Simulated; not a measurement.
# Nb2Te: one candidate of a structure search, part 2 of 2

The task: take a trial cell of Nb2Te to zero force and stress.

DFT PBE, scalar-relativistic, plane waves, PAW. The steps go on from the part before.

## Step 5: Final relaxation

The end of the coarse run is made exact in the group found at a tolerance of 0.06 Å and reduced to its primitive cell.

input.yaml

```yaml
crystal:
  lattice:
    - [3.0201442695, 0.0, 0.0]
    - [-1.5100721347, 2.6155216605, 0.0]
    - [0.0, 0.0, 8.3781214013]
  atoms:
    - { symbol: Nb, position: [0.0, 0.0, 0.6622498765] }
    - { symbol: Nb, position: [0.0, 0.0, 0.3377501235] }
    - { symbol: Te, position: [0.0, 0.0, 0.0] }
basis:
  ecutwfc: 420
kpoints:
  mp_grid: { grid: [18, 18, 6] }
hamiltonian:
  xc: pbe
scf:
  occupations: { method: gaussian, width: 0.1 }
output:
  forces: true
  stress: true
  eigenvalues: true
relax:
  adjacent_minimum: "off"
  f_tol: 0.01
  max_steps: 80
  cell: { stress_tol: 0.05 }
```

On the command line:

```console
> dft run input.yaml --threads 1 --pin off --max-ram 2560MiB --backend cpu --events-out ev --progress --plain --runs-dir out
```

Standard output:

```text
Warning: RAYON_NUM_THREADS=1 ignored (pool sized by the plan → 1); use --threads N
Engine: dft, x86_64-unknown-linux-gnu
Pseudopotentials: kind: paw
Pseudopotential: Nb, paw, valence charge 13, recommended cutoff 420 eV (normal), Nb.paw
Pseudopotential: Te, paw, valence charge 16, recommended cutoff 420 eV (normal), Te.paw
Functional definition: PBE
  parameter kappa = 0.804
  parameter beta = 0.06672455060314922
  exchange = pbe_x(kappa = kappa, mu = beta*pi^2/3)
  correlation = pbe_c(beta = beta)
Crystal: 3 atoms, lattice volume = 66.181 Å³
Basis set: ecut = 420 eV, 1277 PW (Γ), exchange–correlation on 48×48×120 points (8 copies of the dense FFT grid, shifted against one another)
Bands: 26, of which v1, the nominal top of the filled ones, is band 21 counted from 1 (20 counted from 0)
Symmetry: 24 space group operations
Space group: P6/mmm (ITA 191), of the structure as read, at distance tolerance 4.0e-5 Å
k-points: 148 of 1944
Non-local potential: Nb, projectors of the file, l = 0: 3, l = 1: 2, l = 2: 2, l = 3: 1
Non-local potential: Te, projectors of the file, l = 0: 2, l = 1: 2, l = 2: 2, l = 3: 2
PAW form: soft (Blöchl's): semilocal exchange-correlation on the pseudo side does not see the compensation charge
PAW one-centre angular grid: Nb, 590 points (default); XC on 64 Gauss nodes
PAW one-centre angular grid: Te, 590 points (default); XC on 64 Gauss nodes
Initial density: superposition of atomic densities (neutral atoms: chi_scale 0, normalization atom), corrected by the library's trained network
Initial wavefunctions: pseudopotential atomic-orbital guess
Functional: x = pbe(κ = 0.804, μ = 0.2195149727645171), c = pbe(β = 0.06672455060314922)
SCF iter   1: F=—  HF=-16081.859207 eV  |F-HF|=—  |Δ(HF+E_count)|=         —  Δρ=5.11e-3  dr2=8.40e-2  ethr=1.77e-3  ⟨swp⟩=5.8  Hψ=17194  notcnv=0
preconditioner: auto → Kerker (q_TF=auto, 2.529 Å⁻¹)  [metal: Δε(μ)=0.007 eV  Ē_g=5.001 eV  σ=0.100 eV  W_gap=0.04  n_scr=24 (ndim 8)  ℏωp=18.3 eV  f_vac=0.000  D(μ)=4.72/eV (n_scr^D=50)]
SCF iter   2: F=—  HF=-16081.852579 eV  |F-HF|=—  |Δ(HF+E_count)|=   6.63e-3  Δρ=3.12e-3  dr2=3.63e-2  ethr=2.00e-4  ⟨swp⟩=1.1  Hψ=5044  notcnv=0
SCF iter   3: F=—  HF=-16081.848180 eV  |F-HF|=—  |Δ(HF+E_count)|=   4.40e-3  Δρ=7.05e-4  dr2=4.04e-4  ethr=8.65e-5  ⟨swp⟩=2.0  Hψ=4531  notcnv=0
SCF iter   4: F=—  HF=-16081.848102 eV  |F-HF|=—  |Δ(HF+E_count)|=   7.77e-5  Δρ=2.44e-4  dr2=1.07e-4  ethr=9.63e-7  ⟨swp⟩=2.0  Hψ=5978  notcnv=0
SCF iter   5: F=—  HF=-16081.848087 eV  |F-HF|=—  |Δ(HF+E_count)|=   1.52e-5  Δρ=7.29e-5  dr2=2.60e-6  ethr=2.54e-7  ⟨swp⟩=1.9  Hψ=4111  notcnv=0
SCF iter   6: F=—  HF=-16081.848083 eV  |F-HF|=—  |Δ(HF+E_count)|=   3.90e-6  Δρ=1.74e-5  dr2=2.01e-7  ethr=6.20e-9  ⟨swp⟩=2.0  Hψ=6604  notcnv=0
SCF iter   7: F=-16081.848083 eV  HF=-16081.848083 eV  |F-HF|=1.49e-10  |Δ(HF+E_count)|=   5.77e-9  Δρ=3.11e-6  dr2=6.11e-9  ethr=2.38e-10  ⟨swp⟩=7.1  Hψ=16216  notcnv=0
SCF 1 converged in 7 iterations: F = -16081.848083 eV  dr2 = 6.11e-9
relax step   1: F+E_penalty+E_count = -16081.84808296 eV  Δ(F+E_penalty+E_count) = +0.000e0 eV  max|allowed force component| = 1.075e-1 eV/Å  Δτ_max = 0.0000 Å  P = +0.624 GPa  Ω = 66.181 Å³  (7 SCF iters, dr2 threshold 1.00e-7 eV, accepted)
Crystal: 3 atoms, lattice volume = 67.157 Å³
Basis set: ecut = 420 eV, 1313 PW (Γ), exchange–correlation on 48×48×120 points (8 copies of the dense FFT grid, shifted against one another)
Initial density: handed on by an earlier stage of this run
Initial wavefunctions: those handed on with the density
iter 1 solved again at ethr=8.78e-6 eV; its pass at ethr=3.10e-3 eV (dr2=3.69e-3 eV) is discarded
SCF iter   1: F=—  HF=-16081.853257 eV  |F-HF|=—  |Δ(HF+E_count)|=         —  Δρ=2.80e-3  dr2=3.77e-3  ethr=8.78e-6  ⟨swp⟩=2.1  Hψ=22991  notcnv=0
preconditioner: auto → Kerker (q_TF=auto, 2.523 Å⁻¹)  [metal: Δε(μ)=0.009 eV  Ē_g=4.969 eV  σ=0.100 eV  W_gap=0.05  n_scr=24 (ndim 8)  ℏωp=18.1 eV  f_vac=0.000  D(μ)=4.95/eV (n_scr^D=50)]
SCF iter   2: F=—  HF=-16081.853025 eV  |F-HF|=—  |Δ(HF+E_count)|=   2.33e-4  Δρ=1.62e-3  dr2=1.38e-3  ethr=8.78e-6  ⟨swp⟩=1.0  Hψ=3848  notcnv=0
SCF iter   3: F=—  HF=-16081.852878 eV  |F-HF|=—  |Δ(HF+E_count)|=   1.47e-4  Δρ=1.68e-4  dr2=2.20e-5  ethr=3.28e-6  ⟨swp⟩=2.0  Hψ=4774  notcnv=0
SCF iter   4: F=—  HF=-16081.852870 eV  |F-HF|=—  |Δ(HF+E_count)|=   7.98e-6  Δρ=4.72e-5  dr2=2.20e-6  ethr=5.23e-8  ⟨swp⟩=2.1  Hψ=5315  notcnv=0
iter 5 did not close the SCF: its close was put off for the readings that it lacked (scf_convergence_deferred on its scf_iter line)
SCF iter   5: F=-16081.852870 eV  HF=-16081.852870 eV  |F-HF|=6.29e-8  |Δ(HF+E_count)|=   1.02e-7  Δρ=1.23e-5  dr2=1.64e-7  ethr=5.23e-9  ⟨swp⟩=2.2  Hψ=5781  notcnv=0
SCF iter   6: F=-16081.852870 eV  HF=-16081.852870 eV  |F-HF|=5.63e-9  |Δ(HF+E_count)|=   6.92e-9  Δρ=2.88e-6  dr2=9.18e-9  ethr=3.90e-10  ⟨swp⟩=3.3  Hψ=15496  notcnv=0
SCF 2 converged in 6 iterations: F = -16081.852870 eV  dr2 = 9.18e-9
relax step   2: F+E_penalty+E_count = -16081.85286970 eV  Δ(F+E_penalty+E_count) = -4.787e-3 eV  max|allowed force component| = 6.744e-2 eV/Å  Δτ_max = 0.0215 Å  P = -0.694 GPa  Ω = 67.157 Å³  energy of the carried Pulay correction = -1.787e-4 eV  (6 SCF iters, dr2 threshold 3.00e-7 eV, accepted)
Crystal: 3 atoms, lattice volume = 66.534 Å³
Basis set: ecut = 420 eV, 1253 PW (Γ), exchange–correlation on 48×48×120 points (8 copies of the dense FFT grid, shifted against one another)
iter 1 solved again at ethr=2.14e-5 eV; its pass at ethr=3.10e-3 eV (dr2=9.00e-3 eV) is discarded
SCF iter   1: F=—  HF=-16081.855625 eV  |F-HF|=—  |Δ(HF+E_count)|=         —  Δρ=1.52e-3  dr2=9.43e-3  ethr=2.14e-5  ⟨swp⟩=2.1  Hψ=20351  notcnv=0
preconditioner: auto → Kerker (q_TF=auto, 2.527 Å⁻¹)  [metal: Δε(μ)=0.005 eV  Ē_g=4.993 eV  σ=0.100 eV  W_gap=0.03  n_scr=24 (ndim 8)  ℏωp=18.2 eV  f_vac=0.000  D(μ)=4.79/eV (n_scr^D=50)]
SCF iter   2: F=—  HF=-16081.854918 eV  |F-HF|=—  |Δ(HF+E_count)|=   7.07e-4  Δρ=8.46e-4  dr2=3.80e-3  ethr=2.14e-5  ⟨swp⟩=1.0  Hψ=3848  notcnv=0
SCF iter   3: F=—  HF=-16081.854485 eV  |F-HF|=—  |Δ(HF+E_count)|=   4.33e-4  Δρ=1.51e-4  dr2=9.96e-5  ethr=9.04e-6  ⟨swp⟩=1.4  Hψ=3930  notcnv=0
SCF iter   4: F=—  HF=-16081.854466 eV  |F-HF|=—  |Δ(HF+E_count)|=   1.91e-5  Δρ=4.28e-5  dr2=2.44e-6  ethr=2.37e-7  ⟨swp⟩=1.5  Hψ=3961  notcnv=0
iter 5 did not close the SCF: its close was put off for the readings that it lacked (scf_convergence_deferred on its scf_iter line)
SCF iter   5: F=-16081.854465 eV  HF=-16081.854466 eV  |F-HF|=9.24e-8  |Δ(HF+E_count)|=   4.50e-7  Δρ=1.53e-5  dr2=2.17e-7  ethr=5.81e-9  ⟨swp⟩=2.0  Hψ=6493  notcnv=0
SCF iter   6: F=-16081.854465 eV  HF=-16081.854465 eV  |F-HF|=2.75e-9  |Δ(HF+E_count)|=   1.16e-8  Δρ=3.73e-6  dr2=9.49e-9  ethr=5.17e-10  ⟨swp⟩=3.2  Hψ=13566  notcnv=0
SCF 3 converged in 6 iterations: F = -16081.854465 eV  dr2 = 9.49e-9
relax step   3: F+E_penalty+E_count = -16081.85446549 eV  Δ(F+E_penalty+E_count) = -1.596e-3 eV  max|allowed force component| = 3.138e-2 eV/Å  Δτ_max = 0.0043 Å  P = +0.244 GPa  Ω = 66.534 Å³  energy of the carried Pulay correction = -6.497e-5 eV  (6 SCF iters, dr2 threshold 3.00e-7 eV, accepted)
Crystal: 3 atoms, lattice volume = 66.653 Å³
iter 1 solved again at ethr=4.01e-6 eV; its pass at ethr=3.10e-3 eV (dr2=1.68e-3 eV) is discarded
SCF iter   1: F=—  HF=-16081.854802 eV  |F-HF|=—  |Δ(HF+E_count)|=         —  Δρ=5.37e-4  dr2=1.72e-3  ethr=4.01e-6  ⟨swp⟩=2.0  Hψ=19389  notcnv=0
preconditioner: auto → Kerker (q_TF=auto, 2.526 Å⁻¹)  [metal: Δε(μ)=0.003 eV  Ē_g=5.001 eV  σ=0.100 eV  W_gap=0.02  n_scr=24 (ndim 8)  ℏωp=18.2 eV  f_vac=0.000  D(μ)=5.00/eV (n_scr^D=50)]
SCF iter   2: F=—  HF=-16081.854718 eV  |F-HF|=—  |Δ(HF+E_count)|=   8.45e-5  Δρ=3.15e-4  dr2=6.88e-4  ethr=4.01e-6  ⟨swp⟩=1.0  Hψ=3848  notcnv=0
SCF iter   3: F=—  HF=-16081.854653 eV  |F-HF|=—  |Δ(HF+E_count)|=   6.43e-5  Δρ=6.19e-5  dr2=1.53e-5  ethr=1.64e-6  ⟨swp⟩=1.5  Hψ=3938  notcnv=0
SCF iter   4: F=—  HF=-16081.854645 eV  |F-HF|=—  |Δ(HF+E_count)|=   8.89e-6  Δρ=2.24e-5  dr2=6.91e-7  ethr=3.63e-8  ⟨swp⟩=1.7  Hψ=4066  notcnv=0
iter 5 did not close the SCF: its close was put off for the readings that it lacked (scf_convergence_deferred on its scf_iter line)
SCF iter   5: F=-16081.854644 eV  HF=-16081.854644 eV  |F-HF|=3.98e-8  |Δ(HF+E_count)|=   1.28e-7  Δρ=8.66e-6  dr2=7.29e-8  ethr=1.64e-9  ⟨swp⟩=2.0  Hψ=6684  notcnv=0
SCF iter   6: F=-16081.854644 eV  HF=-16081.854644 eV  |F-HF|=1.91e-9  |Δ(HF+E_count)|=   4.46e-9  Δρ=1.83e-6  dr2=3.67e-9  ethr=1.73e-10  ⟨swp⟩=2.6  Hψ=13882  notcnv=0
SCF 4 converged in 6 iterations: F = -16081.854644 eV  dr2 = 3.67e-9
relax step   4: F+E_penalty+E_count = -16081.85464443 eV  Δ(F+E_penalty+E_count) = -1.789e-4 eV  max|allowed force component| = 3.489e-3 eV/Å  Δτ_max = 0.0024 Å  P = +0.021 GPa  Ω = 66.653 Å³  energy of the carried Pulay correction = -8.677e-5 eV  (6 SCF iters, dr2 threshold 2.08e-7 eV, accepted)
Crystal: 3 atoms, lattice volume = 66.664 Å³
iter 1 solved again at ethr=1.98e-8 eV; its pass at ethr=3.10e-3 eV (dr2=8.30e-6 eV) is discarded
SCF iter   1: F=—  HF=-16081.854654 eV  |F-HF|=—  |Δ(HF+E_count)|=         —  Δρ=4.92e-5  dr2=1.01e-5  ethr=1.98e-8  ⟨swp⟩=2.7  Hψ=19803  notcnv=0
preconditioner: auto → Kerker (q_TF=auto, 2.526 Å⁻¹)  [metal: Δε(μ)=0.003 eV  Ē_g=4.998 eV  σ=0.100 eV  W_gap=0.02  n_scr=24 (ndim 8)  ℏωp=18.2 eV  f_vac=0.000  D(μ)=4.95/eV (n_scr^D=50)]
SCF iter   2: F=—  HF=-16081.854647 eV  |F-HF|=—  |Δ(HF+E_count)|=   6.59e-6  Δρ=2.53e-5  dr2=3.67e-6  ethr=1.98e-8  ⟨swp⟩=1.0  Hψ=3848  notcnv=0
SCF iter   3: F=—  HF=-16081.854647 eV  |F-HF|=—  |Δ(HF+E_count)|=   3.95e-7  Δρ=5.39e-6  dr2=1.54e-7  ethr=8.75e-9  ⟨swp⟩=1.5  Hψ=3931  notcnv=0
iter 4 did not close the SCF: its close was put off for the readings that it lacked (scf_convergence_deferred on its scf_iter line)
SCF iter   4: F=-16081.854647 eV  HF=-16081.854647 eV  |F-HF|=2.66e-9  |Δ(HF+E_count)|=   2.82e-8  Δρ=1.89e-6  dr2=4.26e-9  ethr=3.66e-10  ⟨swp⟩=1.9  Hψ=4217  notcnv=0
iter 5 did not close the SCF: its close was put off for the readings that it lacked (scf_convergence_deferred on its scf_iter line)
SCF iter   5: F=-16081.854647 eV  HF=-16081.854647 eV  |F-HF|=1.38e-10  |Δ(HF+E_count)|=   1.27e-9  Δρ=6.06e-7  dr2=2.47e-10  ethr=1.02e-11  ⟨swp⟩=2.0  Hψ=6677  notcnv=0
SCF iter   6: F=-16081.854647 eV  HF=-16081.854647 eV  |F-HF|=1.46e-11  |Δ(HF+E_count)|=  6.91e-11  Δρ=1.73e-7  dr2=3.15e-11  ethr=1.00e-12  ⟨swp⟩=2.0  Hψ=11386  notcnv=0
SCF 5 converged in 6 iterations: F = -16081.854647 eV  dr2 = 3.15e-11
relax step   5: F+E_penalty+E_count = -16081.85464678 eV  Δ(F+E_penalty+E_count) = -2.356e-6 eV  max|allowed force component| = 1.500e-3 eV/Å  Δτ_max = 0.0001 Å  P = +0.004 GPa  Ω = 66.664 Å³  energy of the carried Pulay correction = -8.868e-5 eV  (6 SCF iters, dr2 threshold 8.94e-9 eV, accepted)
Initial wavefunctions: pseudopotential atomic-orbital guess (no wavefunctions were taken with the density)
iter 1 solved again at ethr=6.37e-8 eV; its pass at ethr=3.10e-3 eV (dr2=2.67e-5 eV) is discarded
SCF iter   1: F=—  HF=-16081.854718 eV  |F-HF|=—  |Δ(HF+E_count)|=         —  Δρ=1.01e-4  dr2=1.70e-7  ethr=6.37e-8  ⟨swp⟩=3.4  Hψ=27522  notcnv=0
preconditioner: auto → Kerker (q_TF=auto, 2.526 Å⁻¹)  [metal: Δε(μ)=0.003 eV  Ē_g=4.998 eV  σ=0.100 eV  W_gap=0.02  n_scr=24 (ndim 8)  ℏωp=18.2 eV  f_vac=0.000  D(μ)=4.94/eV (n_scr^D=50)]
SCF iter   2: F=—  HF=-16081.854732 eV  |F-HF|=—  |Δ(HF+E_count)|=   1.40e-5  Δρ=5.14e-5  dr2=4.36e-8  ethr=4.04e-10  ⟨swp⟩=2.0  Hψ=6328  notcnv=0
SCF iter   3: F=—  HF=-16081.854739 eV  |F-HF|=—  |Δ(HF+E_count)|=   6.59e-6  Δρ=2.04e-6  dr2=2.99e-10  ethr=1.04e-10  ⟨swp⟩=1.8  Hψ=4216  notcnv=0
SCF iter   4: F=—  HF=-16081.854739 eV  |F-HF|=—  |Δ(HF+E_count)|=   8.91e-9  Δρ=2.82e-7  dr2=3.88e-11  ethr=1.00e-12  ⟨swp⟩=2.0  Hψ=6615  notcnv=0
iter 5 did not close the SCF: its close was put off for the readings that it lacked (scf_convergence_deferred on its scf_iter line)
SCF iter   5: F=-16081.854739 eV  HF=-16081.854739 eV  |F-HF|=1.82e-12  |Δ(HF+E_count)|=  5.46e-12  Δρ=4.40e-8  dr2=1.99e-12  ethr=1.00e-12  ⟨swp⟩=1.0  Hψ=3848  notcnv=0
iter 6 did not close the SCF: its close was put off for the readings that it lacked (scf_convergence_deferred on its scf_iter line)
SCF iter   6: F=-16081.854739 eV  HF=-16081.854739 eV  |F-HF|=1.82e-12  |Δ(HF+E_count)|=  3.64e-12  Δρ=1.06e-8  dr2=1.65e-13  ethr=1.00e-12  ⟨swp⟩=1.0  Hψ=3848  notcnv=0
iter 7 did not close the SCF: its close was put off for the readings that it lacked (scf_convergence_deferred on its scf_iter line)
SCF iter   7: F=-16081.854739 eV  HF=-16081.854739 eV  |F-HF|=3.64e-12  |Δ(HF+E_count)|=  3.64e-12  Δρ=3.49e-9  dr2=2.09e-14  ethr=1.00e-12  ⟨swp⟩=1.0  Hψ=3848  notcnv=0
iter 8 did not close the SCF: its close was put off for the readings that it lacked (scf_convergence_deferred on its scf_iter line)
SCF iter   8: F=-16081.854739 eV  HF=-16081.854739 eV  |F-HF|=0.00e0  |Δ(HF+E_count)|=  7.28e-12  Δρ=9.85e-10  dr2=1.22e-15  ethr=1.00e-12  ⟨swp⟩=1.0  Hψ=3848  notcnv=0
SCF iter   9: F=-16081.854739 eV  HF=-16081.854739 eV  |F-HF|=5.46e-12  |Δ(HF+E_count)|=  3.64e-12  Δρ=2.61e-10  dr2=2.74e-17  ethr=1.00e-12  ⟨swp⟩=2.3  Hψ=10377  notcnv=0
SCF 6 converged in 9 iterations: F = -16081.854739 eV  dr2 = 2.74e-17
relax step   6: F+E_penalty+E_count = -16081.85473851 eV  Δ(F+E_penalty+E_count) = -9.173e-5 eV  max|allowed force component| = 1.542e-3 eV/Å  Δτ_max = 0.0000 Å  P = +0.004 GPa  Ω = 66.664 Å³  stress off target by 1.92e-2 GPa  SCF on the basis re-selected at this cell (its energy is not comparable with the rows above)  (9 SCF iters)
basis re-selected at this cell: Δ(F+E_penalty+E_count) = -9.173e-5 eV, ΔP = -0.000 GPa vs the last step (what re-selecting the basis moved, of the pressure what is left beyond the Pulay correction that the steps carried, after the strain that the cell walked since its last selection, with what the two solves' SCF thresholds leave and, on support functions, any second-order correction that the steps lacked; it is no measure of the basis error at this ecutwfc). This SCF's stress stands 1.92e-2 GPa from its target on what of the cell is left free (relax.cell.stress_tol is 5.00e-2 GPa) and its largest allowed force component is 1.54e-3 eV/Å (relax.f_tol is 1.00e-2 eV/Å): within both
SCF converged after 9 iterations
Free energy (F): -16081.854739 eV
Harris-Foulkes:  -16081.854739 eV  (|F-HF|=5.46e-12)
Internal energy: -16081.830017 eV  (E = F + TS)
E sigma→0 (E₀):  -16081.842378 eV
Entropy (-TS):   -0.024721 eV (-8.240 meV/atom)
Fermi energy:    14.861553 eV
--- Per-component energies (eV) ---
  E_band       = -402.361893
  E_kinetic    = 966.717049
  E_local      = -2587.262911  (includes V_loc(G=0)·N_el)
  E_nonlocal   = -68.699316
  E_hartree    = 1204.804225
  E_xc         = -473.590722
  E_vxc        = -527.711083  (∫ρ·V_xc dr)
  E_paw        = -10809.289976  (= ΣΔE_a)
  E_vpaw       = -595.013885  (= ΣTr[D̂ρ^β])
  E_aug_tail   = -0.000198  (compensation charges beyond the density's cutoff)
  E_ewald      = -4314.508168
  E_smearing   = -0.024721  (= −TS)
  E_closure    = 0.000000  (closes the sum)
  Σ components = -16081.854739   (vs F -16081.854739, Δ=0.00e0)
--- Forces (eV/Å), atoms counted from 1 ---
  atom   1  Nb     0.00000000    -0.00000000     0.00154233
  atom   2  Nb     0.00000000     0.00000000    -0.00154233
  atom   3  Te     0.00000000     0.00000000     0.00000000
  max |Σ_I F_I| component: 2.29e-29 eV/Å
--- Stress (GPa, compression-positive) ---
       -0.003391       0.000000       0.000000
        0.000000      -0.003391       0.000000
        0.000000       0.000000       0.019202
  P = ⅓ Tr σ = 0.0041 GPa (0.041 kbar)
--- Band table (eV; the first three rows and the last of 148) ---
  k-point 0: bands = ["-40.0854", "-39.9950", "-23.0537", "-23.0537", "-22.9508", "-22.8871", "-22.8871", "-16.5906", "-15.9036", "-15.6318", "-15.6318", "-15.5651", "-15.5651", "-0.2836", "8.4320", "9.9608", "11.9112", "13.0001", "15.1673", "15.1673", "15.5681", "15.5681", "16.6439", "16.6439", "16.6557", "18.2921"]
  k-point 1: bands = ["-40.0854", "-39.9950", "-23.0537", "-23.0537", "-22.9507", "-22.8871", "-22.8871", "-16.5912", "-15.9030", "-15.6318", "-15.6318", "-15.5651", "-15.5651", "-0.2802", "8.3056", "10.1526", "11.8195", "13.1081", "15.1675", "15.1675", "15.5678", "15.5678", "16.5221", "16.6710", "16.6710", "18.2042"]
  k-point 2: bands = ["-40.0853", "-39.9950", "-23.0537", "-23.0537", "-22.9507", "-22.8870", "-22.8870", "-16.5924", "-15.9019", "-15.6317", "-15.6317", "-15.5652", "-15.5652", "-0.2733", "8.1048", "10.5191", "11.6181", "13.3272", "15.1680", "15.1680", "15.5672", "15.5672", "16.2388", "16.7317", "16.7317", "18.0377"]
  k-point 147: bands = ["-39.9568", "-39.8698", "-22.9942", "-22.9942", "-22.9211", "-22.9211", "-22.8766", "-16.4350", "-16.2123", "-16.2123", "-16.1245", "-16.1245", "-15.7793", "4.7969", "9.3604", "9.3604", "11.8605", "12.9843", "12.9843", "14.0920", "14.0920", "14.9146", "14.9146", "16.3693", "16.3693", "16.4844"]
--- Relaxed structure (5 steps of the walk, 5 accepted, 1 SCFs on fresh bases) ---
  F+E_penalty+E_count = -16081.85473851 eV   max|allowed force component| = 1.542e-3 eV/Å   (the final SCF, on the basis selected at the relaxed cell)
  cell:  # Å, volume = 66.6636 Å³
    - [3.011044258915477, -2.878053165171474e-11, 0.0]
    - [-1.505522129432814, 2.607640820154482, 0.0]
    - [0.0, 0.0, 8.49031297376673]
  atoms:
    - { symbol: Nb, position: [3.68192414455295e-36, 8.152663327554339e-36, 0.6604929967235966] }
    - { symbol: Nb, position: [7.57153047594147e-36, 1.1987800798827526e-35, 0.33950700327640343] }
    - { symbol: Te, position: [-1.1253454620494421e-35, -2.0140464126381869e-35, -1.380359942192321e-19] }
```

Run time: 94 s. Hardware: 1 thread of Intel Xeon at 2.70GHz, shared host; peak memory 0.54 GiB.

Relaxation path:

```csv
step,energy from step 1 (eV/cell),largest force component (eV/Å),pressure (GPa),volume (Å³)
1,0.0000,0.1075,0.62,66.18
2,-0.0048,0.0674,-0.69,67.16
3,-0.0064,0.0314,0.24,66.53
4,-0.0066,0.0035,0.02,66.65
5,-0.0066,0.0015,0.00,66.66
6,-0.0067,0.0015,0.00,66.66
```

Step 1 is the start. Step 6 repeats the geometry before it on a plane-wave basis chosen anew for that cell, so its energy need not be comparable with the rows above.

|  | before | after | change |
| --- | --- | --- | --- |
| a (Å) | 3.020 | 3.011 | -0.3 % |
| b (Å) | 3.020 | 3.011 | -0.3 % |
| c (Å) | 8.378 | 8.490 | +1.3 % |
| volume (Å³/atom) | 22.06 | 22.22 | +0.7 % |
| shortest distance (Å) | 2.719 | 2.725 | +0.2 % |
| space group (0.01 Å) | P6/mmm | P6/mmm | same |

Forces and stress were held to the start's 24 operations: a distortion of lower symmetry was not tested.

## Step 6: What came out

What follows sums up all 2 parts. Changes of volume or cell count from the first structure of part 1.

```
                              quantity                                                                       value
symmetry at the end (tolerance 0.05 Å)                                                space group P6/mmm (No. 191)
                     conventional cell  a = 3.011 Å, b = 3.011 Å, c = 8.490 Å, α = 90.00°, β = 90.00°, γ = 120.00°
                                volume                                                               22.22 Å³/atom
              energy over the elements                                                               +0.89 eV/atom
                       gap on the mesh                                                                none (metal)
```

In words: The space group P6/mmm (No. 191) is kept, and the volume per atom shrinks by 8.1 % from the first guess. With a positive formation energy it can't be a ground state. No finished test with a distortion of lower symmetry is shown, so the end may be a saddle point. Spin-orbit coupling is left out for Te. Where forces pass 15 eV/Å atoms stand far too close, the PAW spheres overlap strongly and those numbers are rough. Other magnetic orders were not searched.
